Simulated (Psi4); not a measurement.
# GeHF2 (SMILES [F][GeH][F]): UCAM-B3LYP/aug-cc-pVDZ

What is the vertical electron affinity of GeHF2 at UCAM-B3LYP/aug-cc-pVDZ? 

The calculation is run with Psi4 1.11.

### 1 The system as given

GeHF2: 4 atoms, total charge 0, spin state doublet. As SMILES, `[F][GeH][F]`. The shape is that of a PBE0-D4/def2-TZVP optimisation.

Bond lengths: F1–Ge2 1.732 Å, Ge2–F3 1.732 Å, Ge2–H4 1.564 Å. Angles: F1–Ge2–F3 103.8°, F1–Ge2–H4 106.9°, F3–Ge2–H4 107.0°.

### 2 Energy and gradient at UCAM-B3LYP/aug-cc-pVDZ

The input, f2geh.py:

```python
import psi4

psi4.set_memory('1600 MB')
psi4.set_num_threads(1)
psi4.core.set_output_file('f2geh.out', False)

geom = psi4.geometry("""
0 2
F     -0.250300    -0.050400     1.551900
Ge     0.499400    -0.086500    -0.009500
F     -0.446800    -1.234800    -0.896800
H      0.253200     1.311400    -0.665800
units angstrom
symmetry c1
no_reorient
no_com
""")

psi4.set_options({
    'basis': 'aug-cc-pVDZ',
    'reference': 'uks',
    'puream': True,
    'e_convergence': 1e-09,
    'd_convergence': 1e-08,
    'scf_type': 'pk',
    'dft_radial_points': 99,
    'dft_spherical_points': 590,
    'maxiter': 200,
})

energy_value, wavefunction = psi4.gradient('CAM-B3LYP', return_wfn=True)
psi4.oeprop(wavefunction, 'QUADRUPOLE', 'LOWDIN_CHARGES', 'MAYER_INDICES')
print('gradient / Eh bohr^-1')
print(energy_value.np.round(6))
print(f'energy = {wavefunction.energy():.10f} Eh')
for k, v in sorted(psi4.core.scalar_variables().items()):
    print(f'{k:45s} {v:18.10f}')
```

Launch:

```
python f2geh.py
```

f2geh.out:

```text
[...]
  Running in c1 symmetry.
[...]
  Nuclear repulsion =  206.082072780868685
[...]
  Multiplicity = 2
[...]
  Nalpha       = 26
  Nbeta        = 25
[...]
    Number of basis functions: 91
[...]
   @UKS iter   1: -2276.88198272328736   -3.42238e+00   1.22636e-02 ADIIS/DIIS
[...]
   @UKS iter  13: -2277.39173111116770   -8.18545e-12   6.62810e-09 DIIS
[...]
   @S^2 Observed:                7.542265556E-01
[...]
    Orbital Energies [Eh]
    ---------------------
    Alpha Occupied:
       1A   -398.924291     2A    -49.957345     3A    -44.482041
       4A    -44.481050     5A    -44.480562     6A    -24.780057
       7A    -24.780045     8A     -6.388135     9A     -4.561432
      10A     -4.560712    11A     -4.557957    12A     -1.395769
      13A     -1.386790    14A     -1.378097    15A     -1.377210
      16A     -1.376092    17A     -1.261347    18A     -1.236800
      19A     -0.669404    20A     -0.549902    21A     -0.539509
      22A     -0.521091    23A     -0.496279    24A     -0.483068
      25A     -0.472665    26A     -0.328716
    Alpha Virtual:
[...]
  @UKS Final Energy: -2277.39173111116770
   => Energetics <=
    Nuclear Repulsion Energy =            206.0820727808686854
    One-Electron Energy =               -3582.9988007368674516
    Two-Electron Energy =                1177.1593172837704060
    DFT Exchange-Correlation Energy =     -77.6343204389391417
    Empirical Dispersion Energy =           0.0000000000000000
    VV10 Nonlocal Energy =                  0.0000000000000000
    Total Energy =                      -2277.3917311111677009
[...]
  -Total Gradient:
     Atom            X                  Y                   Z
    ------   -----------------  -----------------  -----------------
       1        0.005339071237    -0.000181985087    -0.010460863771
       2       -0.012365428850    -0.007033728440     0.004373865928
       3        0.006660579839     0.007722721104     0.005868854545
       4        0.000352908585    -0.000383414683     0.000159381403
[...]
 Multipole Moments:
 ------------------------------------------------------------------------------------
     Multipole            Electronic (a.u.)      Nuclear  (a.u.)        Total (a.u.)
 ------------------------------------------------------------------------------------
 L = 1.  Multiply by 2.5417464519 to convert [e a0] to [Debye]
 Dipole X            :        -18.0404596           18.8218612            0.7814016
 Dipole Y            :         25.1970193          -24.6106592            0.5863601
 Dipole Z            :         -9.6554004            9.3089799           -0.3464206
 Magnitude           :                                                    1.0365393
 L = 2.  Multiply by 1.3450342976 to convert [e a0^2] to [Debye ang]
 Quadrupole XX       :        -56.8720746           37.1585177          -19.7135569
 Quadrupole XY       :        -15.0950160           14.3864672           -0.7085488
[...]
```

Standard output:

```text
gradient / Eh bohr^-1
[[ 0.005339 -0.000182 -0.010461]
 [-0.012365 -0.007034  0.004374]
 [ 0.006661  0.007723  0.005869]
 [ 0.000353 -0.000383  0.000159]]
energy = -2277.3917311112 Eh
CURRENT ENERGY                                  -2277.3917311112
CURRENT REFERENCE ENERGY                        -2277.3917311112
DD SOLVATION ENERGY                                 0.0000000000
DFT FUNCTIONAL TOTAL ENERGY                     -2277.3917311112
DFT TOTAL ENERGY                                -2277.3917311112
DFT VV10 ENERGY                                     0.0000000000
DFT XC ENERGY                                     -77.6343204389
GRID ELECTRONS ALPHA                               26.0000011923
GRID ELECTRONS BETA                                25.0000009988
GRID ELECTRONS TOTAL                               51.0000021911
NUCLEAR REPULSION ENERGY                          206.0820727809
ONE-ELECTRON ENERGY                             -3582.9988007369
PCM POLARIZATION ENERGY                             0.0000000000
PE ENERGY                                           0.0000000000
SCF ITERATION ENERGY                            -2277.3917311112
SCF ITERATIONS                                     13.0000000000
SCF TOTAL ENERGY                                -2277.3917311112
TWO-ELECTRON ENERGY                              1177.1593172838
XC GRID RADIAL POINTS                              99.0000000000
XC GRID SPHERICAL POINTS                          590.0000000000
XC GRID TOTAL POINTS                           227952.0000000000
```

Wall time 2 min (1 thread of AMD EPYC 7R43 (Zen 3), shared host); peak memory 1.1 GiB.

### 3 The singlet anion, same level

The input, f2geh_ase.py:

```python
import numpy as np
from ase.calculators.psi4 import Psi4
from ase import Atoms

mol = Atoms(['F', 'Ge', 'F', 'H'], positions=[
    [-0.250300, -0.050400, 1.551900],
    [0.499400, -0.086500, -0.009500],
    [-0.446800, -1.234800, -0.896800],
    [0.253200, 1.311400, -0.665800],
])
calc = Psi4(atoms=mol, method='cam-b3lyp', basis='aug-cc-pVDZ', memory='1600MB', num_threads=1, charge=-1, multiplicity=1, label='calc', reference='rks')
calc.psi4.set_options({'puream': True, 'e_convergence': 1e-09, 'd_convergence': 1e-08, 'scf_type': 'pk', 'dft_radial_points': 99, 'dft_spherical_points': 590})
mol.calc = calc

forces = mol.get_forces()
print(f'energy: {mol.get_potential_energy():.6f} eV')
print('forces / eV A^-1')
print(np.round(forces, 5))
```

Launch:

```
python f2geh_ase.py
```

calc.dat:

```text
[...]
  Running in c1 symmetry.
[...]
  Nuclear repulsion =  206.082072780868685
[...]
  Multiplicity = 1
[...]
  Nalpha       = 26
  Nbeta        = 26
[...]
    Number of basis functions: 91
[...]
   @RKS iter   1: -2276.76831995130806   -3.30871e+00   1.32588e-02 ADIIS/DIIS
[...]
   @RKS iter  13: -2277.46491883629051   -1.81899e-11   4.75987e-09 DIIS
[...]
    Orbital Energies [Eh]
    ---------------------
    Doubly Occupied:
       1A   -398.635641     2A    -49.670506     3A    -44.194521
       4A    -44.194166     5A    -44.193528     6A    -24.546626
       7A    -24.546615     8A     -6.101325     9A     -4.275874
      10A     -4.273666    11A     -4.269056    12A     -1.119231
      13A     -1.105487    14A     -1.091017    15A     -1.089851
      16A     -1.088241    17A     -1.025070    18A     -1.000065
      19A     -0.421329    20A     -0.320481    21A     -0.304443
      22A     -0.291316    23A     -0.270146    24A     -0.261073
      25A     -0.228768    26A     -0.036374
[...]
  @RKS Final Energy: -2277.46491883629051
   => Energetics <=
    Nuclear Repulsion Energy =            206.0820727808686854
    One-Electron Energy =               -3596.3197852825169321
    Two-Electron Energy =                1190.5708103409901923
    DFT Exchange-Correlation Energy =     -77.7980166756318994
    Empirical Dispersion Energy =           0.0000000000000000
    VV10 Nonlocal Energy =                  0.0000000000000000
    Total Energy =                      -2277.4649188362900532
[...]
 Multipole Moments:
 ------------------------------------------------------------------------------------
     Multipole            Electronic (a.u.)      Nuclear  (a.u.)        Total (a.u.)
 ------------------------------------------------------------------------------------
 L = 1.  Multiply by 2.5417464519 to convert [e a0] to [Debye]
 Dipole X            :          1.3094932           -1.5990694           -0.2895762
 Dipole Y            :         -0.3464939            0.5568260            0.2103322
 Dipole Z            :          0.0622772           -0.1408755           -0.0785984
 Magnitude           :                                                    0.3664310
[...]
  -Total Gradient:
     Atom            X                  Y                   Z
    ------   -----------------  -----------------  -----------------
       1        0.038356326528    -0.007132743550    -0.040702810497
       2       -0.107019105753    -0.000481367086     0.008801446658
       3        0.043685319879     0.024912802928     0.025537207457
       4        0.024964111736    -0.017174548801     0.006305167203
[...]
```

On the terminal:

```text
energy: -61972.977063 eV
forces / eV A^-1
[[-1.97236  0.36678  2.09302]
 [ 5.50314  0.02475 -0.45259]
 [-2.24639 -1.28107 -1.31318]
 [-1.28371  0.88315 -0.32422]]
```

Wall time 1.9 min (1 thread of AMD EPYC 7R43 (Zen 3), shared host); peak memory 1.2 GiB.

### 4 Summary of results

At UCAM-B3LYP/aug-cc-pVDZ:

```
                                                            quantity           value
                                         doublet GeHF2: total energy  -2277.39173 Eh
                                        doublet GeHF2: dipole moment          2.63 D
                   doublet GeHF2: HOMO energy (highest over α and β)        -8.94 eV
                    doublet GeHF2: LUMO energy (lowest over α and β)        -3.12 eV
                                                 doublet GeHF2: ⟨S²⟩           0.754
                             doublet GeHF2: largest force on an atom      0.765 eV/Å
                                         singlet anion: total energy  -2277.46492 Eh
                                          singlet anion: HOMO energy        -0.99 eV
                                          singlet anion: LUMO energy         4.16 eV
singlet anion: HOMO–LUMO gap (to an unbound level, set by the basis)         5.15 eV
                             singlet anion: largest force on an atom      5.522 eV/Å
                   vertical electron affinity (to the singlet anion)        1.992 eV
```

At fixed nuclei the extra electron is bound by 1.99 eV (46 kcal/mol). The largest force (doublet GeHF2) is 0.77 eV/Å: the shape isn't a stationary point for this species at this level.
